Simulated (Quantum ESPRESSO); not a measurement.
Crystal: Na2Sc.

```
Na Sc
1.0
     3.37309    0.00000    0.00000
    -1.68654    2.92118    0.00000
     0.00000    0.00000    5.63005
Na Sc
2 1
Direct
  0.33333 0.66667 0.25000
  0.66667 0.33333 0.75000
  0.00000 0.00000 0.00000
```

The cell was built by a generator and needn't be a form met in nature.

Base run:

- Program: Quantum ESPRESSO 7.5
- Functional: PBE
- Potentials or basis: SSSP 1.3 efficiency PBE
- Cutoff: 816 eV
- Density cutoff: 5987 eV
- k mesh: 9 × 9 × 5
- Occupations: fermi-dirac, width 0.05 eV
- Spin: no spin polarisation

Its results: band gap on the k mesh none (metal or under the smearing width); pressure 29.5 GPa; largest force 3.979 eV/Å.

Problem. The run is repeated on the same cell with these changes: functional from PBE to vdW-DF; occupations from fermi-dirac, width 0.05 eV to cold, width 0.05 eV. What comes out?

Solution. Band gap on the k mesh none (metal or under the smearing width); pressure 30.1 GPa; largest force 3.952 eV/Å.

Caveats: the pressure on the cell as given is tens of GPa; forces of over 1 eV/Å show positions far from the minimum, so gaps and moduli don't describe the material at rest (some runs); the potentials were made for another functional, which shifts forces and pressure (some runs).

Not every run made on this cell is shown here.

Wall time of the runs with 3 atoms in the input: PBE single point, 28 s; vdW-DF band structure, 2.9 min. They ran on one thread of AMD EPYC 9R45 (Zen 5). The times give a sense of scale, and aren't a controlled comparison. The hosts were shared, so the times are rough.
